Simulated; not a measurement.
**C6H5O (pho): levels of theory**

Method: DFT PBE0, Gaussian basis def2-TZVPD, and further levels as typed in the inputs.

## Step 1: The structure to begin with

Bond lengths: O1–C2 1.364 Å, C2–C3 1.390 Å, C3–C4 1.395 Å, C4–C5 1.395 Å, C5–C6 1.396 Å, C2–C7 1.392 Å, C6–C7 1.396 Å, C3–H8 1.086 Å, C4–H9 1.087 Å, C5–H10 1.087 Å, C6–H11 1.087 Å, C7–H12 1.085 Å. Angles (14 of 18 angles, heavy atoms first): O1–C2–C3 117.8°, O1–C2–C7 121.4°, C3–C2–C7 120.9°, C2–C3–C4 119.7°, C3–C4–C5 119.9°, C4–C5–C6 120.0°, C5–C6–C7 120.1°, C2–C7–C6 119.4°, C2–C3–H8 120.0°, C4–C3–H8 120.3°, C3–C4–H9 119.9°, C5–C4–H9 120.1°, C4–C5–H10 119.9°, C6–C5–H10 120.0°.

As a file:

```xyz
12

O     2.4383   -0.3942   -0.3417
C     1.1019   -0.1920   -0.1606
C     0.2343   -1.2040   -0.5559
C    -1.1405   -1.0389   -0.3889
C    -1.6376    0.1378    0.1725
C    -0.7599    1.1492    0.5668
C     0.6165    0.9859    0.4006
H     0.6276   -2.1175   -0.9923
H    -1.8225   -1.8271   -0.6963
H    -2.7091    0.2664    0.3027
H    -1.1500    2.0647    1.0039
H     1.2871    1.7802    0.7115
```

## Step 2: Relaxing the atoms: C6H5O (pho)

Input file input.yaml:

```yaml
crystal:
  periodic: [false, false, false]
  atoms:
    - { symbol: O, position_ang: [2.4383, -0.39424, -0.34169] }
    - { symbol: C, position_ang: [1.10187, -0.192, -0.16062] }
    - { symbol: C, position_ang: [0.23425, -1.20404, -0.55592] }
    - { symbol: C, position_ang: [-1.14053, -1.03892, -0.38891] }
    - { symbol: C, position_ang: [-1.63763, 0.13782, 0.17254] }
    - { symbol: C, position_ang: [-0.75988, 1.14916, 0.56684] }
    - { symbol: C, position_ang: [0.61651, 0.98589, 0.40055] }
    - { symbol: H, position_ang: [0.62757, -2.11753, -0.99226] }
    - { symbol: H, position_ang: [-1.82249, -1.82708, -0.69634] }
    - { symbol: H, position_ang: [-2.70914, 0.26642, 0.30266] }
    - { symbol: H, position_ang: [-1.14996, 2.0647, 1.00388] }
    - { symbol: H, position_ang: [1.28713, 1.78021, 0.71151] }
magnetization:
  spin_polarized: true
  initial_magnetization: 1
basis:
  gaussian: { orbitals: def2-TZVPD }
hamiltonian:
  xc: pbe0
relax:
  f_tol: 0.004
  max_steps: 80
output:
  orbitals: {}
```

On the command line:

```
> dft run input.yaml --threads 4 --pin off --max-ram 10240MiB --backend cpu --events-out ev --progress --plain --runs-dir out
```

Q: Estimate wall time and peak memory on 4 threads of Intel Xeon Platinum 8259CL at 2.50GHz (Skylake/Cascade Lake), shared host.

About 6.1 min, with a peak of 1.7 GiB.
